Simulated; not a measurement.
# Ta3W2: further runs on a relaxed guess, part 2 of 3

This session takes a relaxed cell of Ta3W2 and sets out to compute bands, density of states and charges, tighten the relaxation and test it by its phonons.

DFT PBE, scalar-relativistic, plane waves, PAW. Earlier steps stand in the parts before.

### Step 3. A stricter relaxation, on the response runs' mesh and smearing

input.yaml

```yaml
crystal:
  lattice:
    - [-1.6277567756, 1.6277567756, 8.1549430658]
    - [1.6277567756, -1.6277567756, 8.1549430658]
    - [1.6277567756, 1.6277567756, -8.1549430658]
  atoms:
    - { symbol: Ta, position: [0.8036705241, 0.8036705241, 0.0] }
    - { symbol: Ta, position: [0.0, 0.0, 0.0] }
    - { symbol: Ta, position: [0.1963294759, 0.1963294759, 0.0] }
    - { symbol: W, position: [0.4000923656, 0.4000923656, 0.0] }
    - { symbol: W, position: [0.5999076344, 0.5999076344, 0.0] }
basis:
  ecutwfc: 420
kpoints:
  mp_grid: { grid: [16, 16, 16] }
hamiltonian:
  xc: pbe
scf:
  occupations: { method: fermi_dirac, width: 0.15 }
output:
  forces: true
  stress: true
  eigenvalues: true
relax:
  adjacent_minimum: "off"
  f_tol: 0.001
  max_steps: 60
  cell: { stress_tol: 0.01 }
```

Launch:

```console
$ dft run input.yaml --threads 4 --pin off --max-ram 8192MiB --backend cpu --events-out ev --progress --plain --runs-dir out
```

The log of the run:

```text
Warning: RAYON_NUM_THREADS=4 ignored (pool sized by the plan → 4); use --threads N
basis.fft_grid_basis auto: the FFT boxes are laid along the combinations [[1, 0, 1], [0, 1, 1], [0, 0, 1]] of the cell's own vectors, 3.256, 3.256 and 8.474 Å long. The dense box has 24×24×60 points. Along the cell's own vectors, as sized, it would have 60×60×60, 6.25 times as many. Of the 16 symmetry operations that the crystal satisfies within crystal.symmetry.tolerance (time reversal apart; of a slab, those that keep its plane) the dense box along the cell's own vectors carries 16, and the one as laid loses 12 of those. basis.fft_grid_basis: typed keeps the cell's own vectors: state it where this run's energies or levels are differenced outside the engine with another run's, or held beside a run that keeps those vectors.
band count auto-derived: 42 (N_el = 67.0; filled up to band 34; 41 by the electrons, moments and atoms)
Engine: dft, x86_64-unknown-linux-gnu
Pseudopotentials: kind: paw
Pseudopotential: Ta, paw, valence charge 13, recommended cutoff 420 eV (normal), Ta.paw
Pseudopotential: W, paw, valence charge 14, recommended cutoff 420 eV (normal), W.paw
Functional definition: PBE
  parameter kappa = 0.804
  parameter beta = 0.06672455060314922
  exchange = pbe_x(kappa = kappa, mu = beta*pi^2/3)
  correlation = pbe_c(beta = beta)
Crystal: 5 atoms, lattice volume = 86.429 Å³
Basis set: ecut = 420 eV, 1687 PW (Γ), FFT grids on a1+a3, a2+a3, a3, exchange–correlation on 48×48×120 points (8 copies of the dense FFT grid, shifted against one another)
Bands: 42, of which v1, the nominal top of the filled ones, is band 34 counted from 1 (33 counted from 0)
Symmetry: 16 space group operations
Space group: I4/mmm (ITA 139), of the structure as read, at distance tolerance 4.4e-5 Å
k-points: 349 of 4096
Non-local potential: Ta, projectors of the file, l = 0: 3, l = 1: 2, l = 2: 2, l = 3: 1
Non-local potential: W, projectors of the file, l = 0: 3, l = 1: 2, l = 2: 2, l = 3: 1
PAW form: soft (Blöchl's): semilocal exchange-correlation on the pseudo side does not see the compensation charge
PAW one-centre angular grid: Ta, 590 points (default); XC on 64 Gauss nodes
PAW one-centre angular grid: W, 590 points (default); XC on 64 Gauss nodes
Initial density: superposition of atomic densities (neutral atoms: chi_scale 0, normalization atom), corrected by the library's trained network
Initial wavefunctions: pseudopotential atomic-orbital guess
Functional: x = pbe(κ = 0.804, μ = 0.2195149727645171), c = pbe(β = 0.06672455060314922)
SCF iter   1: F=—  HF=-50566.986146 eV  |F-HF|=—  |Δ(HF+E_count)|=         —  Δρ=5.05e-3  dr2=1.27e-1  ethr=1.77e-3  ⟨swp⟩=4.4  Hψ=53843  notcnv=0
preconditioner: auto → Kerker (q_TF=auto, 2.615 Å⁻¹)  [metal: Δε(μ)=0.001 eV  Ē_g=4.940 eV  σ=0.150 eV  W_gap=0.00  n_scr=22 (ndim 8)  ℏωp=20.8 eV  f_vac=0.000  D(μ)=4.23/eV (n_scr^D=42)]
SCF iter   2: F=—  HF=-50566.978803 eV  |F-HF|=—  |Δ(HF+E_count)|=   7.34e-3  Δρ=2.91e-3  dr2=4.06e-2  ethr=1.89e-4  ⟨swp⟩=1.0  Hψ=17450  notcnv=0
SCF iter   3: F=—  HF=-50566.975334 eV  |F-HF|=—  |Δ(HF+E_count)|=   3.47e-3  Δρ=3.49e-4  dr2=8.92e-5  ethr=6.07e-5  ⟨swp⟩=1.6  Hψ=14994  notcnv=0
SCF iter   4: F=—  HF=-50566.975303 eV  |F-HF|=—  |Δ(HF+E_count)|=   3.17e-5  Δρ=6.81e-5  dr2=5.37e-6  ethr=1.33e-7  ⟨swp⟩=2.3  Hψ=22696  notcnv=0
SCF iter   5: F=—  HF=-50566.975302 eV  |F-HF|=—  |Δ(HF+E_count)|=   1.01e-6  Δρ=1.12e-5  dr2=2.12e-7  ethr=8.01e-9  ⟨swp⟩=2.0  Hψ=21575  notcnv=0
SCF iter   6: F=-50566.975302 eV  HF=-50566.975302 eV  |F-HF|=6.62e-10  |Δ(HF+E_count)|=   1.67e-8  Δρ=2.37e-6  dr2=3.64e-9  ethr=1.49e-10  ⟨swp⟩=6.1  Hψ=53476  notcnv=0
SCF 1 converged in 6 iterations: F = -50566.975302 eV  dr2 = 3.64e-9
relax step   1: F+E_penalty+E_count = -50566.97530158 eV  Δ(F+E_penalty+E_count) = +0.000e0 eV  max|allowed force component| = 4.395e-2 eV/Å  Δτ_max = 0.0000 Å  P = +0.379 GPa  Ω = 86.429 Å³  (6 SCF iters, dr2 threshold 1.00e-7 eV, accepted)
Crystal: 5 atoms, lattice volume = 87.019 Å³
Initial density: handed on by an earlier stage of this run
Initial wavefunctions: those handed on with the density
iter 1 solved again at ethr=2.86e-6 eV; its pass at ethr=3.10e-3 eV (dr2=1.92e-3 eV) is discarded
SCF iter   1: F=—  HF=-50566.973262 eV  |F-HF|=—  |Δ(HF+E_count)|=         —  Δρ=8.54e-4  dr2=1.78e-3  ethr=2.86e-6  ⟨swp⟩=2.0  Hψ=64655  notcnv=0
preconditioner: auto → Kerker (q_TF=auto, 2.612 Å⁻¹)  [metal: Δε(μ)=0.004 eV  Ē_g=4.918 eV  σ=0.150 eV  W_gap=0.01  n_scr=22 (ndim 8)  ℏωp=20.7 eV  f_vac=0.000  D(μ)=4.31/eV (n_scr^D=42)]
SCF iter   2: F=—  HF=-50566.973097 eV  |F-HF|=—  |Δ(HF+E_count)|=   1.65e-4  Δρ=4.82e-4  dr2=5.66e-4  ethr=2.65e-6  ⟨swp⟩=1.0  Hψ=14658  notcnv=0
SCF iter   3: F=—  HF=-50566.973000 eV  |F-HF|=—  |Δ(HF+E_count)|=   9.69e-5  Δρ=5.81e-5  dr2=6.36e-6  ethr=8.44e-7  ⟨swp⟩=2.1  Hψ=17792  notcnv=0
SCF iter   4: F=—  HF=-50566.972998 eV  |F-HF|=—  |Δ(HF+E_count)|=   1.11e-6  Δρ=1.30e-5  dr2=1.78e-7  ethr=9.50e-9  ⟨swp⟩=2.0  Hψ=19534  notcnv=0
iter 5 did not close the SCF: its close was put off for the readings that it lacked (scf_convergence_deferred on its scf_iter line)
SCF iter   5: F=-50566.972998 eV  HF=-50566.972998 eV  |F-HF|=2.14e-9  |Δ(HF+E_count)|=   1.21e-8  Δρ=2.30e-6  dr2=4.31e-9  ethr=2.66e-10  ⟨swp⟩=2.1  Hψ=18332  notcnv=0
SCF iter   6: F=-50566.972998 eV  HF=-50566.972998 eV  |F-HF|=5.09e-11  |Δ(HF+E_count)|=  3.42e-10  Δρ=4.48e-7  dr2=1.46e-10  ethr=6.43e-12  ⟨swp⟩=1.3  Hψ=40078  notcnv=0
SCF 2 converged in 6 iterations: F = -50566.972998 eV  dr2 = 1.46e-10
relax step   2: F+E_penalty+E_count = -50566.97299848 eV  Δ(F+E_penalty+E_count) = +2.303e-3 eV  max|allowed force component| = 9.877e-2 eV/Å  Δτ_max = 0.0062 Å  P = -1.267 GPa  Ω = 87.019 Å³  energy of the carried Pulay correction = -2.266e-4 eV  (6 SCF iters, dr2 threshold 5.00e-7 eV, rejected (line search))
Crystal: 5 atoms, lattice volume = 86.550 Å³
iter 1 solved again at ethr=5.79e-7 eV; its pass at ethr=3.10e-3 eV (dr2=3.88e-4 eV) is discarded
SCF iter   1: F=—  HF=-50566.975602 eV  |F-HF|=—  |Δ(HF+E_count)|=         —  Δρ=4.89e-4  dr2=3.53e-4  ethr=5.79e-7  ⟨swp⟩=2.1  Hψ=63488  notcnv=0
preconditioner: auto → Kerker (q_TF=auto, 2.614 Å⁻¹)  [metal: Δε(μ)=0.002 eV  Ē_g=4.945 eV  σ=0.150 eV  W_gap=0.00  n_scr=22 (ndim 8)  ℏωp=20.7 eV  f_vac=0.000  D(μ)=4.26/eV (n_scr^D=42)]
SCF iter   2: F=—  HF=-50566.975558 eV  |F-HF|=—  |Δ(HF+E_count)|=   4.38e-5  Δρ=2.85e-4  dr2=1.24e-4  ethr=5.27e-7  ⟨swp⟩=1.0  Hψ=14658  notcnv=0
SCF iter   3: F=—  HF=-50566.975527 eV  |F-HF|=—  |Δ(HF+E_count)|=   3.04e-5  Δρ=3.22e-5  dr2=1.63e-6  ethr=1.86e-7  ⟨swp⟩=2.0  Hψ=19287  notcnv=0
SCF iter   4: F=—  HF=-50566.975533 eV  |F-HF|=—  |Δ(HF+E_count)|=   5.97e-6  Δρ=7.43e-6  dr2=4.71e-8  ethr=2.43e-9  ⟨swp⟩=2.0  Hψ=19640  notcnv=0
SCF iter   5: F=—  HF=-50566.975533 eV  |F-HF|=—  |Δ(HF+E_count)|=   2.19e-9  Δρ=1.42e-6  dr2=1.35e-9  ethr=7.04e-11  ⟨swp⟩=2.0  Hψ=19440  notcnv=0
SCF iter   6: F=—  HF=-50566.975533 eV  |F-HF|=—  |Δ(HF+E_count)|=  9.46e-11  Δρ=2.37e-7  dr2=4.11e-11  ethr=2.01e-12  ⟨swp⟩=2.7  Hψ=25888  notcnv=0
SCF iter   7: F=-50566.975533 eV  HF=-50566.975533 eV  |F-HF|=1.46e-11  |Δ(HF+E_count)|=  2.18e-11  Δρ=3.38e-8  dr2=1.27e-12  ethr=1.00e-12  ⟨swp⟩=6.2  Hψ=61066  notcnv=0
SCF 3 converged in 7 iterations: F = -50566.975533 eV  dr2 = 1.27e-12
relax step   3: F+E_penalty+E_count = -50566.97553337 eV  Δ(F+E_penalty+E_count) = -2.318e-4 eV  max|allowed force component| = 7.798e-3 eV/Å  Δτ_max = 0.0024 Å  P = +0.023 GPa  Ω = 86.550 Å³  energy of the carried Pulay correction = -4.647e-5 eV  (7 SCF iters, accepted)
Crystal: 5 atoms, lattice volume = 86.579 Å³
iter 1 solved again at ethr=3.92e-7 eV; its pass at ethr=3.10e-3 eV (dr2=2.63e-4 eV) is discarded
SCF iter   1: F=—  HF=-50566.975535 eV  |F-HF|=—  |Δ(HF+E_count)|=         —  Δρ=2.20e-4  dr2=2.61e-4  ethr=3.92e-7  ⟨swp⟩=2.2  Hψ=62831  notcnv=0
preconditioner: auto → Kerker (q_TF=auto, 2.614 Å⁻¹)  [metal: Δε(μ)=0.002 eV  Ē_g=4.943 eV  σ=0.150 eV  W_gap=0.00  n_scr=22 (ndim 8)  ℏωp=20.7 eV  f_vac=0.000  D(μ)=4.26/eV (n_scr^D=42)]
SCF iter   2: F=—  HF=-50566.975526 eV  |F-HF|=—  |Δ(HF+E_count)|=   9.80e-6  Δρ=1.17e-4  dr2=7.81e-5  ethr=3.89e-7  ⟨swp⟩=1.0  Hψ=14658  notcnv=0
SCF iter   3: F=—  HF=-50566.975522 eV  |F-HF|=—  |Δ(HF+E_count)|=   3.16e-6  Δρ=1.39e-5  dr2=4.85e-7  ethr=1.17e-7  ⟨swp⟩=1.2  Hψ=14782  notcnv=0
SCF iter   4: F=—  HF=-50566.975519 eV  |F-HF|=—  |Δ(HF+E_count)|=   3.52e-6  Δρ=3.08e-6  dr2=1.20e-8  ethr=7.24e-10  ⟨swp⟩=2.0  Hψ=19227  notcnv=0
iter 5 did not close the SCF: its close was put off for the readings that it lacked (scf_convergence_deferred on its scf_iter line)
SCF iter   5: F=-50566.975519 eV  HF=-50566.975519 eV  |F-HF|=2.11e-9  |Δ(HF+E_count)|=   1.56e-9  Δρ=7.42e-7  dr2=2.30e-9  ethr=1.79e-11  ⟨swp⟩=2.0  Hψ=20302  notcnv=0
SCF iter   6: F=-50566.975519 eV  HF=-50566.975519 eV  |F-HF|=2.91e-11  |Δ(HF+E_count)|=  1.75e-10  Δρ=1.19e-7  dr2=2.41e-11  ethr=3.43e-12  ⟨swp⟩=2.6  Hψ=43705  notcnv=0
SCF 4 converged in 6 iterations: F = -50566.975519 eV  dr2 = 2.41e-11
relax step   4: F+E_penalty+E_count = -50566.97551894 eV  Δ(F+E_penalty+E_count) = +1.444e-5 eV  max|allowed force component| = 6.941e-3 eV/Å  Δτ_max = 0.0009 Å  P = -0.046 GPa  Ω = 86.579 Å³  energy of the carried Pulay correction = -5.778e-5 eV  (6 SCF iters, dr2 threshold 3.85e-9 eV, rejected (line search))
Crystal: 5 atoms, lattice volume = 86.560 Å³
iter 1 solved again at ethr=9.23e-8 eV; its pass at ethr=3.10e-3 eV (dr2=6.18e-5 eV) is discarded
SCF iter   1: F=—  HF=-50566.975538 eV  |F-HF|=—  |Δ(HF+E_count)|=         —  Δρ=1.09e-4  dr2=6.14e-5  ethr=9.23e-8  ⟨swp⟩=2.6  Hψ=63302  notcnv=0
preconditioner: auto → Kerker (q_TF=auto, 2.614 Å⁻¹)  [metal: Δε(μ)=0.003 eV  Ē_g=4.944 eV  σ=0.150 eV  W_gap=0.01  n_scr=22 (ndim 8)  ℏωp=20.7 eV  f_vac=0.000  D(μ)=4.26/eV (n_scr^D=42)]
SCF iter   2: F=—  HF=-50566.975541 eV  |F-HF|=—  |Δ(HF+E_count)|=   2.85e-6  Δρ=5.83e-5  dr2=1.84e-5  ethr=9.16e-8  ⟨swp⟩=1.0  Hψ=14658  notcnv=0
SCF iter   3: F=—  HF=-50566.975536 eV  |F-HF|=—  |Δ(HF+E_count)|=   4.66e-6  Δρ=6.93e-6  dr2=1.13e-7  ethr=2.75e-8  ⟨swp⟩=1.2  Hψ=14776  notcnv=0
SCF iter   4: F=—  HF=-50566.975537 eV  |F-HF|=—  |Δ(HF+E_count)|=   1.20e-6  Δρ=1.55e-6  dr2=3.16e-9  ethr=1.68e-10  ⟨swp⟩=2.0  Hψ=19066  notcnv=0
SCF iter   5: F=—  HF=-50566.975537 eV  |F-HF|=—  |Δ(HF+E_count)|=  3.06e-10  Δρ=3.91e-7  dr2=6.30e-10  ethr=4.72e-12  ⟨swp⟩=2.0  Hψ=19609  notcnv=0
SCF iter   6: F=—  HF=-50566.975537 eV  |F-HF|=—  |Δ(HF+E_count)|=  8.00e-11  Δρ=6.87e-8  dr2=8.12e-12  ethr=1.00e-12  ⟨swp⟩=1.5  Hψ=15351  notcnv=0
SCF iter   7: F=-50566.975537 eV  HF=-50566.975537 eV  |F-HF|=2.91e-11  |Δ(HF+E_count)|=  2.18e-11  Δρ=1.33e-8  dr2=3.15e-13  ethr=1.00e-12  ⟨swp⟩=5.2  Hψ=55729  notcnv=0
SCF 5 converged in 7 iterations: F = -50566.975537 eV  dr2 = 3.15e-13
relax step   5: F+E_penalty+E_count = -50566.97553742 eV  Δ(F+E_penalty+E_count) = -4.047e-6 eV  max|allowed force component| = 2.075e-4 eV/Å  Δτ_max = 0.0005 Å  P = +0.000 GPa  Ω = 86.560 Å³  energy of the carried Pulay correction = -5.056e-5 eV  (7 SCF iters, accepted)
Initial wavefunctions: pseudopotential atomic-orbital guess (no wavefunctions were taken with the density)
iter 1 solved again at ethr=2.91e-9 eV; its pass at ethr=3.10e-3 eV (dr2=1.95e-6 eV) is discarded
SCF iter   1: F=—  HF=-50566.975580 eV  |F-HF|=—  |Δ(HF+E_count)|=         —  Δρ=3.30e-6  dr2=1.20e-9  ethr=2.91e-9  ⟨swp⟩=4.1  Hψ=101979  notcnv=0
SCF iter   2: F=—  HF=-50566.975584 eV  |F-HF|=—  |Δ(HF+E_count)|=   3.94e-6  Δρ=1.75e-6  dr2=3.35e-10  ethr=1.80e-12  ⟨swp⟩=2.8  Hψ=27752  notcnv=0
SCF iter   3: F=—  HF=-50566.975584 eV  |F-HF|=—  |Δ(HF+E_count)|=  2.11e-10  Δρ=1.20e-7  dr2=3.35e-12  ethr=1.00e-12  ⟨swp⟩=2.1  Hψ=26376  notcnv=0
iter 4 did not close the SCF: its close was put off for the readings that it lacked (scf_convergence_deferred on its scf_iter line)
SCF iter   4: F=-50566.975584 eV  HF=-50566.975584 eV  |F-HF|=0.00e0  |Δ(HF+E_count)|=  2.18e-11  Δρ=4.25e-8  dr2=6.62e-13  ethr=1.00e-12  ⟨swp⟩=1.0  Hψ=14658  notcnv=0
iter 5 did not close the SCF: its close was put off for the readings that it lacked (scf_convergence_deferred on its scf_iter line)
SCF iter   5: F=-50566.975584 eV  HF=-50566.975584 eV  |F-HF|=7.28e-12  |Δ(HF+E_count)|=  7.28e-12  Δρ=3.59e-9  dr2=9.90e-15  ethr=1.00e-12  ⟨swp⟩=1.0  Hψ=14658  notcnv=0
iter 6 did not close the SCF: its close was put off for the readings that it lacked (scf_convergence_deferred on its scf_iter line)
SCF iter   6: F=-50566.975584 eV  HF=-50566.975584 eV  |F-HF|=0.00e0  |Δ(HF+E_count)|=  7.28e-12  Δρ=8.73e-10  dr2=6.14e-16  ethr=1.00e-12  ⟨swp⟩=1.0  Hψ=14658  notcnv=0
iter 7 did not close the SCF: its close was put off for the readings that it lacked (scf_convergence_deferred on its scf_iter line)
SCF iter   7: F=-50566.975584 eV  HF=-50566.975584 eV  |F-HF|=2.18e-11  |Δ(HF+E_count)|=  1.46e-11  Δρ=2.04e-10  dr2=2.38e-17  ethr=1.00e-12  ⟨swp⟩=1.0  Hψ=14658  notcnv=0
SCF iter   8: F=-50566.975584 eV  HF=-50566.975584 eV  |F-HF|=2.91e-11  |Δ(HF+E_count)|=  1.46e-11  Δρ=1.07e-10  dr2=5.02e-18  ethr=1.00e-12  ⟨swp⟩=1.3  Hψ=30970  notcnv=0
SCF 6 converged in 8 iterations: F = -50566.975584 eV  dr2 = 5.02e-18
relax step   6: F+E_penalty+E_count = -50566.97558427 eV  Δ(F+E_penalty+E_count) = -4.685e-5 eV  max|allowed force component| = 2.033e-4 eV/Å  Δτ_max = 0.0000 Å  P = +0.000 GPa  Ω = 86.560 Å³  stress off target by 2.00e-3 GPa  SCF on the basis re-selected at this cell (its energy is not comparable with the rows above)  (8 SCF iters)
basis re-selected at this cell: Δ(F+E_penalty+E_count) = -4.685e-5 eV, ΔP = +0.000 GPa vs the last step (what re-selecting the basis moved, of the pressure what is left beyond the Pulay correction that the steps carried, after the strain that the cell walked since its last selection, with what the two solves' SCF thresholds leave and, on support functions, any second-order correction that the steps lacked; it is no measure of the basis error at this ecutwfc). This SCF's stress stands 2.00e-3 GPa from its target on what of the cell is left free (relax.cell.stress_tol is 1.00e-2 GPa) and its largest allowed force component is 2.03e-4 eV/Å (relax.f_tol is 1.00e-3 eV/Å): within both
SCF converged after 8 iterations
Free energy (F): -50566.975584 eV
Harris-Foulkes:  -50566.975584 eV  (|F-HF|=2.91e-11)
Internal energy: -50566.655994 eV  (E = F + TS)
E sigma→0 (E₀):  -50566.815789 eV
Entropy (-TS):   -0.319590 eV (-63.918 meV/atom)
Fermi energy:    19.637145 eV
--- Per-component energies (eV) ---
  E_band       = -496.208289
  E_kinetic    = 1996.433562
  E_local      = -2921.377422  (includes V_loc(G=0)·N_el)
  E_nonlocal   = 46.740373
  E_hartree    = 1030.279891
  E_xc         = -1188.746054
  E_vxc        = -1089.108689  (∫ρ·V_xc dr)
  E_paw        = -42315.276418  (= ΣΔE_a)
  E_vpaw       = -589.456200  (= ΣTr[D̂ρ^β])
  E_aug_tail   = 0.000306  (compensation charges beyond the density's cutoff)
  E_ewald      = -7214.710231
  E_smearing   = -0.319590  (= −TS)
  E_closure    = 0.000000  (closes the sum)
  Σ components = -50566.975584   (vs F -50566.975584, Δ=0.00e0)
--- Forces (eV/Å), atoms counted from 1 ---
  atom   1  Ta     0.00000000    -0.00000000    -0.00020329
  atom   2  Ta     0.00000000     0.00000000    -0.00000000
  atom   3  Ta     0.00000000     0.00000000     0.00020329
  atom   4  W     -0.00000000    -0.00000000    -0.00002547
  atom   5  W     -0.00000000     0.00000000     0.00002547
  max |Σ_I F_I| component: 1.63e-19 eV/Å
--- Stress (GPa, compression-positive) ---
        0.001579       0.000000       0.000000
        0.000000       0.001579       0.000000
        0.000000       0.000000      -0.001999
  P = ⅓ Tr σ = 0.0004 GPa (0.004 kbar)
--- Band table (eV; the first three rows and the last of 349) ---
  k-point 0: bands = ["-53.4868", "-53.4832", "-47.4888", "-47.4363", "-47.3481", "-17.8219", "-17.7611", "-17.7143", "-17.7143", "-17.6921", "-17.6921", "-14.1818", "-14.0781", "-13.9923", "-13.9923", "-13.9106", "-13.9106", "-13.7017", "-13.6453", "-13.6453", "11.3871", "14.3503", "14.5786", "15.7150", "15.9162", "15.9599", "16.0878", "19.4522", "19.5157", "19.7497", "19.7497", "19.7677", "19.7677", "19.7798", "20.3436", "20.3436", "20.9271", "22.1816", "23.1791", "23.1950", "23.4715", "23.4715"]
  k-point 1: bands = ["-53.4862", "-53.4827", "-47.4882", "-47.4340", "-47.3491", "-17.8244", "-17.7604", "-17.7213", "-17.7170", "-17.6994", "-17.6984", "-14.1815", "-14.0900", "-14.0033", "-13.9811", "-13.9189", "-13.9183", "-13.6945", "-13.6614", "-13.6501", "11.5650", "14.4267", "14.6451", "15.8252", "16.0220", "16.0667", "16.1956", "18.9752", "19.0712", "19.4972", "19.5915", "19.7101", "19.7920", "20.0228", "20.4290", "20.7573", "21.7563", "22.3508", "22.4173", "22.6546", "23.0226", "23.1967"]
  k-point 2: bands = ["-53.4847", "-53.4814", "-47.4863", "-47.4273", "-47.3520", "-17.8294", "-17.7575", "-17.7409", "-17.7266", "-17.7199", "-17.7164", "-14.1821", "-14.1038", "-14.0345", "-13.9677", "-13.9460", "-13.9401", "-13.7011", "-13.6774", "-13.6637", "12.0750", "14.6651", "14.8558", "16.1500", "16.3219", "16.3800", "16.5021", "18.4643", "18.5890", "18.9737", "19.0801", "19.4365", "19.5963", "20.2033", "20.8244", "21.0618", "21.2840", "21.4992", "22.6546", "23.0526", "23.2137", "23.6066"]
  k-point 348: bands = ["-53.4867", "-53.4832", "-47.4887", "-47.4365", "-47.3481", "-17.8284", "-17.7548", "-17.7156", "-17.7156", "-17.6908", "-17.6908", "-14.2441", "-13.9945", "-13.9945", "-13.9658", "-13.9079", "-13.9079", "-13.7521", "-13.6457", "-13.6457", "12.1837", "12.3528", "15.3571", "15.3833", "16.3650", "16.4063", "16.9176", "17.6587", "19.6568", "19.6568", "19.7702", "19.7702", "20.0239", "20.3590", "21.0994", "21.0994", "21.4508", "21.4508", "21.8608", "21.9438", "23.3379", "23.4646"]
--- Relaxed structure (5 steps of the walk, 3 accepted, 1 SCFs on fresh bases) ---
  F+E_penalty+E_count = -50566.97558427 eV   max|allowed force component| = 2.033e-4 eV/Å   (the final SCF, on the basis selected at the relaxed cell)
  cell:  # Å, volume = 86.5604 Å³
    - [-1.6281735012680758, 1.6281735012680758, 8.163147705986546]
    - [1.6281735012680758, -1.6281735012680758, 8.163147705986546]
    - [1.6281735012680758, 1.6281735012680758, -8.163147705986546]
  atoms:
    - { symbol: Ta, position: [0.8035548147283226, 0.8035548147283226, 3.041947534923285e-36] }
    - { symbol: Ta, position: [9.3065213897407e-21, 9.3065213897407e-21, -1.8487194052660745e-37] }
    - { symbol: Ta, position: [0.1964451852716773, 0.1964451852716773, -1.1729009879648219e-36] }
    - { symbol: W, position: [0.4001696049042125, 0.4001696049042125, -7.491697063215762e-38] }
    - { symbol: W, position: [0.5998303950957875, 0.5998303950957875, 9.524411232454599e-38] }
```

Wall time 93 s (4 threads of Intel Xeon at 2.70GHz, shared host); peak memory 1.2 GiB.

Step by step:

```csv
step,energy from step 1 (eV/cell),largest force component (eV/Å),pressure (GPa),volume (Å³)
1,0.0000,0.0440,0.38,86.43
2,0.0023,0.0988,-1.27,87.02
3,-0.0002,0.0078,0.02,86.55
4,-0.0002,0.0069,-0.05,86.58
5,-0.0002,0.0002,0.00,86.56
6,-0.0003,0.0002,0.00,86.56
```

Step 1 is the start. Step 6 repeats the geometry before it on a plane-wave basis chosen anew for that cell, so its energy need not be comparable with the rows above. Steps 2, 4 were tried and not accepted.

Lengths and angles in the start's conventional setting:

|  | before | after | change |
| --- | --- | --- | --- |
| a (Å) | 3.256 | 3.256 | 0.0 % |
| b (Å) | 3.256 | 3.256 | 0.0 % |
| c (Å) | 16.310 | 16.326 | +0.1 % |
| volume (Å³/atom) | 17.29 | 17.31 | +0.2 % |
| shortest distance (Å) | 2.788 | 2.791 | +0.1 % |
| space group (0.01 Å) | I4/mmm | I4/mmm | same |

Forces and stress were held to the start's 16 operations: a distortion of lower symmetry was not tested.

(Continued in part 3 of 3.)
